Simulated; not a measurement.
# HfRu: one candidate structure, part 3 of 3

Where does HfRu go from the start given, AuCd (B19) type (Pmma, No. 51)?

DFT PBE, scalar-relativistic, plane waves, PAW. The steps go on from the part before.

### 4 The relaxation

Input file input.yaml:

```yaml
crystal:
  lattice:
    - [3.2508479804, 0.0, 0.0]
    - [0.0, 3.2508479804, 0.0]
    - [0.0, 0.0, 3.2508479804]
  atoms:
    - { symbol: Hf, position: [0.5, 0.5, 0.5] }
    - { symbol: Ru, position: [0.0, 0.0, 0.0] }
basis:
  ecutwfc: 420
kpoints:
  mp_grid: { grid: [18, 18, 18] }
hamiltonian:
  xc: pbe
scf:
  occupations: { method: gaussian, width: 0.1 }
output:
  forces: true
  stress: true
  eigenvalues: true
relax:
  adjacent_minimum: "off"
  f_tol: 0.01
  max_steps: 80
  cell: { stress_tol: 0.05 }
```

The run is started by

```
$ dft run input.yaml --threads 1 --pin off --max-ram 2560MiB --backend cpu --events-out ev --progress --plain --runs-dir out
```

Standard output:

```text
Warning: RAYON_NUM_THREADS=1 ignored (pool sized by the plan → 1); use --threads N
Engine: dft, x86_64-unknown-linux-gnu
Pseudopotentials: kind: paw
Pseudopotential: Hf, paw, valence charge 26, recommended cutoff 420 eV (normal), Hf.paw
Pseudopotential: Ru, paw, valence charge 16, recommended cutoff 420 eV (normal), Ru.paw
Functional definition: PBE
  parameter kappa = 0.804
  parameter beta = 0.06672455060314922
  exchange = pbe_x(kappa = kappa, mu = beta*pi^2/3)
  correlation = pbe_c(beta = beta)
Crystal: 2 atoms, lattice volume = 34.355 Å³
Basis set: ecut = 420 eV, 691 PW (Γ), exchange–correlation on 48×48×48 points (8 copies of the dense FFT grid, shifted against one another)
Bands: 26, of which v1, the nominal top of the filled ones, is band 21 counted from 1 (20 counted from 0)
Symmetry: 48 space group operations
Space group: Pm-3m (ITA 221), of the structure as read, at distance tolerance 3.3e-5 Å
k-points: 220 of 5832
Non-local potential: Hf, projectors of the file, l = 0: 3, l = 1: 2, l = 2: 2, l = 3: 3
Non-local potential: Ru, projectors of the file, l = 0: 3, l = 1: 2, l = 2: 2, l = 3: 1
PAW form: soft (Blöchl's): semilocal exchange-correlation on the pseudo side does not see the compensation charge
PAW one-centre angular grid: Hf, 590 points (default); XC on 64 Gauss nodes
PAW one-centre angular grid: Ru, 590 points (default); XC on 64 Gauss nodes
Initial density: superposition of atomic densities (neutral atoms: chi_scale 0, normalization atom), corrected by the library's trained network
Initial wavefunctions: pseudopotential atomic-orbital guess
Functional: x = pbe(κ = 0.804, μ = 0.2195149727645171), c = pbe(β = 0.06672455060314922)
SCF iter   1: F=—  HF=-21601.589970 eV  |F-HF|=—  |Δ(HF+E_count)|=         —  Δρ=6.16e-3  dr2=2.49e-2  ethr=1.77e-3  ⟨swp⟩=5.2  Hψ=22411  notcnv=0
preconditioner: auto → Kerker (q_TF=auto, 2.821 Å⁻¹)  [metal: Δε(μ)=0.088 eV  Ē_g=14.901 eV  σ=0.100 eV  W_gap=0.46  n_scr=18 (ndim 8)  ℏωp=35.8 eV  f_vac=0.000  D(μ)=0.29/eV (n_scr^D=0)]
SCF iter   2: F=—  HF=-21601.588033 eV  |F-HF|=—  |Δ(HF+E_count)|=   1.94e-3  Δρ=3.19e-3  dr2=7.48e-3  ethr=5.93e-5  ⟨swp⟩=1.6  Hψ=7615  notcnv=0
SCF iter   3: F=—  HF=-21601.587031 eV  |F-HF|=—  |Δ(HF+E_count)|=   1.00e-3  Δρ=6.25e-4  dr2=2.44e-4  ethr=1.78e-5  ⟨swp⟩=1.8  Hψ=5792  notcnv=0  defer=5
SCF iter   4: F=—  HF=-21601.587005 eV  |F-HF|=—  |Δ(HF+E_count)|=   2.62e-5  Δρ=3.63e-4  dr2=2.27e-5  ethr=5.81e-7  ⟨swp⟩=2.0  Hψ=9943  notcnv=0  defer=6
SCF iter   5: F=—  HF=-21601.586964 eV  |F-HF|=—  |Δ(HF+E_count)|=   4.16e-5  Δρ=1.02e-4  dr2=1.89e-6  ethr=5.41e-8  ⟨swp⟩=2.4  Hψ=9532  notcnv=0  defer=6
SCF iter   6: F=—  HF=-21601.586963 eV  |F-HF|=—  |Δ(HF+E_count)|=   6.18e-7  Δρ=3.33e-5  dr2=2.32e-7  ethr=4.50e-9  ⟨swp⟩=2.0  Hψ=9900  notcnv=0  defer=6
SCF iter   7: F=-21601.586963 eV  HF=-21601.586963 eV  |F-HF|=1.89e-9  |Δ(HF+E_count)|=   3.31e-8  Δρ=7.66e-6  dr2=8.61e-9  ethr=2.38e-10  ⟨swp⟩=6.7  Hψ=22939  notcnv=0
SCF 1 converged in 7 iterations: F = -21601.586963 eV  dr2 = 8.61e-9
relax step   1: F+E_penalty+E_count = -21601.58696306 eV  Δ(F+E_penalty+E_count) = +0.000e0 eV  max|allowed force component| = 5.746e-29 eV/Å  Δτ_max = 0.0000 Å  P = -0.562 GPa  Ω = 34.355 Å³  (7 SCF iters, dr2 threshold 1.00e-7 eV, accepted)
Crystal: 2 atoms, lattice volume = 34.015 Å³
Initial density: handed on by an earlier stage of this run
Initial wavefunctions: those handed on with the density
iter 1 solved again at ethr=1.57e-5 eV; its pass at ethr=3.10e-3 eV (dr2=6.61e-3 eV) is discarded
SCF iter   1: F=—  HF=-21601.587031 eV  |F-HF|=—  |Δ(HF+E_count)|=         —  Δρ=3.13e-3  dr2=6.33e-3  ethr=1.57e-5  ⟨swp⟩=2.0  Hψ=22493  notcnv=0
preconditioner: auto → Kerker (q_TF=auto, 2.826 Å⁻¹)  [metal: Δε(μ)=0.087 eV  Ē_g=14.907 eV  σ=0.100 eV  W_gap=0.45  n_scr=18 (ndim 8)  ℏωp=36.0 eV  f_vac=0.000  D(μ)=0.30/eV (n_scr^D=0)]
SCF iter   2: F=—  HF=-21601.586488 eV  |F-HF|=—  |Δ(HF+E_count)|=   5.42e-4  Δρ=1.60e-3  dr2=1.79e-3  ethr=1.51e-5  ⟨swp⟩=1.0  Hψ=5720  notcnv=0
SCF iter   3: F=—  HF=-21601.586263 eV  |F-HF|=—  |Δ(HF+E_count)|=   2.25e-4  Δρ=3.02e-4  dr2=5.21e-5  ethr=4.27e-6  ⟨swp⟩=1.1  Hψ=5761  notcnv=0
SCF iter   4: F=—  HF=-21601.586239 eV  |F-HF|=—  |Δ(HF+E_count)|=   2.36e-5  Δρ=1.56e-4  dr2=6.78e-6  ethr=1.24e-7  ⟨swp⟩=2.1  Hψ=9924  notcnv=0
SCF iter   5: F=—  HF=-21601.586234 eV  |F-HF|=—  |Δ(HF+E_count)|=   5.97e-6  Δρ=5.33e-5  dr2=5.41e-7  ethr=1.62e-8  ⟨swp⟩=2.5  Hψ=10298  notcnv=0
SCF iter   6: F=-21601.586234 eV  HF=-21601.586234 eV  |F-HF|=3.41e-8  |Δ(HF+E_count)|=   2.37e-7  Δρ=8.52e-6  dr2=1.83e-8  ethr=4.76e-10  ⟨swp⟩=5.2  Hψ=23096  notcnv=0
SCF 2 converged in 6 iterations: F = -21601.586234 eV  dr2 = 1.83e-8
relax step   2: F+E_penalty+E_count = -21601.58623372 eV  Δ(F+E_penalty+E_count) = +7.293e-4 eV  max|allowed force component| = 4.799e-30 eV/Å  Δτ_max = 0.0000 Å  P = +1.409 GPa  Ω = 34.015 Å³  energy of the carried Pulay correction = +1.516e-4 eV  (6 SCF iters, dr2 threshold 2.00e-7 eV, rejected (line search))
Crystal: 2 atoms, lattice volume = 34.257 Å³
iter 1 solved again at ethr=7.99e-6 eV; its pass at ethr=3.10e-3 eV (dr2=3.35e-3 eV) is discarded
SCF iter   1: F=—  HF=-21601.587601 eV  |F-HF|=—  |Δ(HF+E_count)|=         —  Δρ=2.28e-3  dr2=3.37e-3  ethr=7.99e-6  ⟨swp⟩=2.0  Hψ=22025  notcnv=0
preconditioner: auto → Kerker (q_TF=auto, 2.823 Å⁻¹)  [metal: Δε(μ)=0.006 eV  Ē_g=14.872 eV  σ=0.100 eV  W_gap=0.03  n_scr=18 (ndim 8)  ℏωp=35.9 eV  f_vac=0.000  D(μ)=0.36/eV (n_scr^D=0)]
SCF iter   2: F=—  HF=-21601.587317 eV  |F-HF|=—  |Δ(HF+E_count)|=   2.84e-4  Δρ=1.16e-3  dr2=9.48e-4  ethr=7.99e-6  ⟨swp⟩=1.0  Hψ=5720  notcnv=0
SCF iter   3: F=—  HF=-21601.587199 eV  |F-HF|=—  |Δ(HF+E_count)|=   1.18e-4  Δρ=2.16e-4  dr2=2.75e-5  ethr=2.26e-6  ⟨swp⟩=1.1  Hψ=5761  notcnv=0
SCF iter   4: F=—  HF=-21601.587181 eV  |F-HF|=—  |Δ(HF+E_count)|=   1.79e-5  Δρ=1.11e-4  dr2=3.14e-6  ethr=6.55e-8  ⟨swp⟩=2.1  Hψ=9982  notcnv=0
SCF iter   5: F=—  HF=-21601.587180 eV  |F-HF|=—  |Δ(HF+E_count)|=   1.22e-6  Δρ=3.79e-5  dr2=2.62e-7  ethr=7.49e-9  ⟨swp⟩=2.6  Hψ=10518  notcnv=0
SCF iter   6: F=—  HF=-21601.587180 eV  |F-HF|=—  |Δ(HF+E_count)|=   1.23e-7  Δρ=4.69e-6  dr2=4.61e-9  ethr=6.24e-10  ⟨swp⟩=2.0  Hψ=9595  notcnv=0
SCF iter   7: F=—  HF=-21601.587180 eV  |F-HF|=—  |Δ(HF+E_count)|=   2.28e-9  Δρ=1.38e-6  dr2=3.33e-10  ethr=1.10e-11  ⟨swp⟩=2.1  Hψ=10315  notcnv=0
SCF iter   8: F=—  HF=-21601.587180 eV  |F-HF|=—  |Δ(HF+E_count)|=  3.13e-10  Δρ=4.20e-7  dr2=4.92e-11  ethr=1.00e-12  ⟨swp⟩=2.0  Hψ=9211  notcnv=0
SCF iter   9: F=-21601.587180 eV  HF=-21601.587180 eV  |F-HF|=0.00e0  |Δ(HF+E_count)|=  2.55e-11  Δρ=8.77e-8  dr2=2.70e-12  ethr=1.00e-12  ⟨swp⟩=5.5  Hψ=25742  notcnv=0
SCF 3 converged in 9 iterations: F = -21601.587180 eV  dr2 = 2.70e-12
relax step   3: F+E_penalty+E_count = -21601.58718039 eV  Δ(F+E_penalty+E_count) = -2.173e-4 eV  max|allowed force component| = 1.104e-29 eV/Å  Δτ_max = 0.0000 Å  P = -0.007 GPa  Ω = 34.257 Å³  energy of the carried Pulay correction = +4.340e-5 eV  (9 SCF iters, accepted)
Initial wavefunctions: pseudopotential atomic-orbital guess (no wavefunctions were taken with the density)
iter 1 solved again at ethr=5.41e-9 eV; its pass at ethr=3.10e-3 eV (dr2=2.27e-6 eV) is discarded
SCF iter   1: F=—  HF=-21601.587142 eV  |F-HF|=—  |Δ(HF+E_count)|=         —  Δρ=7.11e-6  dr2=2.94e-9  ethr=5.41e-9  ⟨swp⟩=3.7  Hψ=39868  notcnv=0
preconditioner: auto → Kerker (q_TF=auto, 2.823 Å⁻¹)  [metal: Δε(μ)=0.047 eV  Ē_g=14.879 eV  σ=0.100 eV  W_gap=0.26  n_scr=18 (ndim 8)  ℏωp=35.9 eV  f_vac=0.000  D(μ)=0.34/eV (n_scr^D=0)]
SCF iter   2: F=—  HF=-21601.587133 eV  |F-HF|=—  |Δ(HF+E_count)|=   8.78e-6  Δρ=4.05e-6  dr2=1.66e-9  ethr=7.00e-12  ⟨swp⟩=3.1  Hψ=12404  notcnv=0
SCF iter   3: F=—  HF=-21601.587133 eV  |F-HF|=—  |Δ(HF+E_count)|=  8.00e-11  Δρ=2.36e-6  dr2=4.35e-10  ethr=3.96e-12  ⟨swp⟩=2.1  Hψ=8245  notcnv=0
SCF iter   4: F=—  HF=-21601.587133 eV  |F-HF|=—  |Δ(HF+E_count)|=  1.31e-10  Δρ=4.97e-7  dr2=2.78e-11  ethr=1.03e-12  ⟨swp⟩=2.0  Hψ=10122  notcnv=0
iter 5 did not close the SCF: its close was put off for the readings that it lacked (scf_convergence_deferred on its scf_iter line)
SCF iter   5: F=-21601.587133 eV  HF=-21601.587133 eV  |F-HF|=3.64e-12  |Δ(HF+E_count)|=    0.00e0  Δρ=8.49e-8  dr2=1.23e-12  ethr=1.00e-12  ⟨swp⟩=1.0  Hψ=5720  notcnv=0
iter 6 did not close the SCF: its close was put off for the readings that it lacked (scf_convergence_deferred on its scf_iter line)
SCF iter   6: F=-21601.587133 eV  HF=-21601.587133 eV  |F-HF|=0.00e0  |Δ(HF+E_count)|=    0.00e0  Δρ=1.30e-8  dr2=3.46e-14  ethr=1.00e-12  ⟨swp⟩=1.0  Hψ=5720  notcnv=0
iter 7 did not close the SCF: its close was put off for the readings that it lacked (scf_convergence_deferred on its scf_iter line)
SCF iter   7: F=-21601.587133 eV  HF=-21601.587133 eV  |F-HF|=7.28e-12  |Δ(HF+E_count)|=    0.00e0  Δρ=2.32e-9  dr2=1.29e-15  ethr=1.00e-12  ⟨swp⟩=1.0  Hψ=5720  notcnv=0
iter 8 did not close the SCF: its close was put off for the readings that it lacked (scf_convergence_deferred on its scf_iter line)
SCF iter   8: F=-21601.587133 eV  HF=-21601.587133 eV  |F-HF|=0.00e0  |Δ(HF+E_count)|=    0.00e0  Δρ=9.91e-10  dr2=3.46e-16  ethr=1.00e-12  ⟨swp⟩=1.0  Hψ=5720  notcnv=0
SCF iter   9: F=-21601.587133 eV  HF=-21601.587133 eV  |F-HF|=7.28e-12  |Δ(HF+E_count)|=    0.00e0  Δρ=2.29e-10  dr2=6.96e-18  ethr=1.00e-12  ⟨swp⟩=2.3  Hψ=15118  notcnv=0
SCF 4 converged in 9 iterations: F = -21601.587133 eV  dr2 = 6.96e-18
relax step   4: F+E_penalty+E_count = -21601.58713297 eV  Δ(F+E_penalty+E_count) = +4.742e-5 eV  max|allowed force component| = 4.142e-30 eV/Å  Δτ_max = 0.0000 Å  P = -0.005 GPa  Ω = 34.257 Å³  stress off target by 5.47e-3 GPa  SCF on the basis re-selected at this cell (its energy is not comparable with the rows above)  (9 SCF iters)
basis re-selected at this cell: Δ(F+E_penalty+E_count) = +4.742e-5 eV, ΔP = +0.001 GPa vs the last step (what re-selecting the basis moved, of the pressure what is left beyond the Pulay correction that the steps carried, after the strain that the cell walked since its last selection, with what the two solves' SCF thresholds leave and, on support functions, any second-order correction that the steps lacked; it is no measure of the basis error at this ecutwfc). This SCF's stress stands 5.47e-3 GPa from its target on what of the cell is left free (relax.cell.stress_tol is 5.00e-2 GPa) and its largest allowed force component is 4.14e-30 eV/Å (relax.f_tol is 1.00e-2 eV/Å): within both
SCF converged after 9 iterations
Free energy (F): -21601.587133 eV
Harris-Foulkes:  -21601.587133 eV  (|F-HF|=7.28e-12)
Internal energy: -21601.585450 eV  (E = F + TS)
E sigma→0 (E₀):  -21601.586291 eV
Entropy (-TS):   -0.001683 eV (-0.842 meV/atom)
Fermi energy:    22.434564 eV
--- Per-component energies (eV) ---
  E_band       = 31.481385
  E_kinetic    = 940.089592
  E_local      = -6138.093977  (includes V_loc(G=0)·N_el)
  E_nonlocal   = -899.944893
  E_hartree    = 2719.071144
  E_xc         = -491.636121
  E_vxc        = -506.639671  (∫ρ·V_xc dr)
  E_paw        = -10389.792103  (= ΣΔE_a)
  E_vpaw       = 1197.928220  (= ΣTr[D̂ρ^β])
  E_aug_tail   = -0.000174  (compensation charges beyond the density's cutoff)
  E_ewald      = -7341.278918
  E_smearing   = -0.001683  (= −TS)
  E_closure    = -0.000000  (closes the sum)
  Σ components = -21601.587133   (vs F -21601.587133, Δ=0.00e0)
--- Forces (eV/Å), atoms counted from 1 ---
  atom   1  Hf     0.00000000    -0.00000000     0.00000000
  atom   2  Ru    -0.00000000    -0.00000000     0.00000000
  max |Σ_I F_I| component: 8.55e-30 eV/Å
--- Stress (GPa, compression-positive) ---
       -0.005466      -0.000000       0.000000
       -0.000000      -0.005466      -0.000000
        0.000000      -0.000000      -0.005466
  P = ⅓ Tr σ = -0.0055 GPa (-0.055 kbar)
--- Band table (eV; the first three rows and the last of 220) ---
  k-point 0: bands = ["-50.1660", "-39.5520", "-20.1536", "-20.1536", "-20.1536", "-8.0829", "-8.0829", "-8.0829", "10.5193", "10.5193", "10.5193", "10.5306", "10.5306", "10.5306", "10.5427", "14.6250", "17.6002", "17.6002", "20.8204", "20.8204", "20.8204", "24.5016", "24.5016", "28.0034", "28.0034", "28.0034"]
  k-point 1: bands = ["-50.1658", "-39.5516", "-20.1559", "-20.1533", "-20.1533", "-8.0946", "-8.0826", "-8.0826", "10.5186", "10.5197", "10.5197", "10.5293", "10.5308", "10.5308", "10.5422", "14.6918", "17.6322", "17.6490", "20.8126", "20.8126", "20.8386", "24.4263", "24.5265", "27.6933", "27.6933", "27.9608"]
  k-point 2: bands = ["-50.1653", "-39.5505", "-20.1623", "-20.1522", "-20.1522", "-8.1283", "-8.0817", "-8.0817", "10.5166", "10.5206", "10.5206", "10.5257", "10.5314", "10.5314", "10.5409", "14.8894", "17.7272", "17.7898", "20.7914", "20.7914", "20.8920", "24.2089", "24.5931", "27.0417", "27.0417", "27.8379"]
  k-point 219: bands = ["-50.1507", "-39.5087", "-20.2163", "-20.2163", "-20.2163", "-8.3837", "-8.3837", "-8.3837", "10.5141", "10.5141", "10.5141", "10.5182", "10.5454", "10.5454", "10.5454", "19.4866", "19.4866", "19.4866", "20.6505", "20.6505", "20.6505", "22.5184", "22.5184", "28.6109", "28.6109", "29.2693"]
--- Relaxed structure (3 steps of the walk, 2 accepted, 1 SCFs on fresh bases) ---
  F+E_penalty+E_count = -21601.58713297 eV   max|allowed force component| = 4.142e-30 eV/Å   (the final SCF, on the basis selected at the relaxed cell)
  cell:  # Å, volume = 34.2573 Å³
    - [3.2477626168947697, -2.246918268451775e-34, -6.419766481290786e-35]
    - [-9.62964972193618e-35, 3.2477626168947697, 0.0]
    - [-6.419766481290786e-35, 0.0, 3.2477626168947697]
  atoms:
    - { symbol: Hf, position: [0.5, 0.5, 0.5] }
    - { symbol: Ru, position: [-8.306813889506075e-47, 5.6127120875041045e-49, 0.0] }
```

Wall time 42 s (1 thread of Intel Xeon Platinum 8375C at 2.90GHz (Ice Lake), shared host); peak memory 0.52 GiB.

The steps of the relaxation:

| step | energy from step 1 (eV/cell) | largest force component (eV/Å) | pressure (GPa) | volume (Å³) |
| --- | --- | --- | --- | --- |
| 1 | 0.0000 | 0.0000 | -0.56 | 34.36 |
| 2 | 0.0007 | 0.0000 | 1.41 | 34.01 |
| 3 | -0.0002 | 0.0000 | -0.01 | 34.26 |
| 4 | -0.0002 | 0.0000 | -0.01 | 34.26 |

Step 1 is the start. Step 4 repeats the geometry before it on a plane-wave basis chosen anew for that cell, so its energy need not be comparable with the rows above. Step 2 was tried and not accepted.

|  | before | after | change |
| --- | --- | --- | --- |
| a (Å) | 3.251 | 3.248 | -0.1 % |
| b (Å) | 3.251 | 3.248 | -0.1 % |
| c (Å) | 3.251 | 3.248 | -0.1 % |
| volume (Å³/atom) | 17.18 | 17.13 | -0.3 % |
| shortest distance (Å) | 2.815 | 2.813 | -0.1 % |
| space group (0.01 Å) | Pm-3m | Pm-3m | same |

Forces and stress were held to the start's 48 operations: a distortion of lower symmetry was not tested.

### 5 Changed: ecutwfc 300 eV, hubbard.sites [{species: Hf, l: d, u_eff: 1.0}], hubbard.double_counting fll

input.yaml: that of step 4 with these lines changed.

```diff
@@ -9,3 +9,3 @@
 basis:
-  ecutwfc: 420
+  ecutwfc: "300 eV"
 kpoints:
@@ -14,2 +14,3 @@
   xc: pbe
+  hubbard: { sites: [{ species: Hf, l: d, u_eff: 1.0 }], double_counting: fll }
 scf:
@@ -18,4 +19,4 @@
   forces: true
+  eigenvalues: true
   stress: true
-  eigenvalues: true
 relax:
```

The run is started by

```
$ dft run input.yaml --threads 1 --pin off --max-ram 2560MiB --backend cpu --events-out ev --progress --plain --runs-dir out
```

Standard output, cut to the lines that bear on the results:

```text
Warning: basis.ecutwfc = 300 eV is below the records' recommended 420 eV, and the density's cutoff is lower with it unless basis.ecutrho_ratio is high enough to keep the records' density cutoff: compare with a run at a higher cutoff
Warning: RAYON_NUM_THREADS=1 ignored (pool sized by the plan → 1); use --threads N
[...]
Hf: projections on atomic orbitals take those of the free atom [Kr 4d10] 4f14 5s2 5p6 5d2 6s2, of charge +0.00 (hamiltonian.pseudopotentials.projection_atoms); the dataset's partial waves leave at most 4.9e-5 of an orbital's norm unspanned inside its sphere
[...]
--- Relaxed structure (6 steps of the walk, 5 accepted, 3 SCFs on fresh bases) ---
  F+E_penalty+E_count = -21600.30056840 eV   max|allowed force component| = 1.210e-29 eV/Å   (the final SCF, on the basis selected at the relaxed cell)
  cell:  # Å, volume = 34.5530 Å³
    - [3.257081266857837, 5.155874955286662e-34, 3.851859888774472e-34]
    - [4.834886631222123e-34, 3.257081266857837, 8.024708101613482e-36]
    - [3.530871564709932e-34, 8.024708101613482e-36, 3.257081266857837]
  atoms:
    - { symbol: Hf, position: [0.49999999999999994, 0.49999999999999994, 0.49999999999999994] }
    - { symbol: Ru, position: [2.259116615220402e-47, 9.822246153132182e-48, -3.3676272525024625e-48] }
```

Wall time 1.7 min (1 thread of Intel Xeon Platinum 8375C at 2.90GHz (Ice Lake), shared host); peak memory 0.53 GiB.

```tsv
run	ending	energy change	pressure (GPa)	gap (eV)	force (eV/Å)	cycles	time
step 4	converged	0	0.0	0.00	0.00	-	42 s
variant	converged	+643.3 meV/atom (U changed: no physical gain or loss)	0.0	0.00	0.00	-	1.7 min
```

Changing the cutoff and Hubbard U moves the energy by +643.3 meV/atom, and the final volume goes from 34.26 to 34.55 Å³. The U term adds an energy of its own, so the shift says nothing about which run is better. The log warns that the cutoff is under what these potentials recommend, so the shift holds truncation error. Cost: 1.7 min against 42 s.

### 6 Results

What follows sums up all 3 parts. Changes of volume or cell count from the first structure of part 1.

Formation energies count from the elements, computed with the same settings in runs not shown here.

| quantity | value |
| --- | --- |
| cell | a = 3.248 Å, b = 3.248 Å, c = 3.248 Å, α = 90.00°, β = 90.00°, γ = 90.00° |
| space group | Pm-3m (No. 221) |
| volume | 17.13 Å³/atom |
| gap on the mesh | none (metal) |
| formation energy from the elements | -0.767 eV/atom |

**Reading.** The structure ended in another space group than at the start: Pmma to Pm-3m. With -0.77 eV/atom it lies under the elements, which doesn't yet make it stable against other compounds of them. Spin-orbit coupling is left out for Hf.
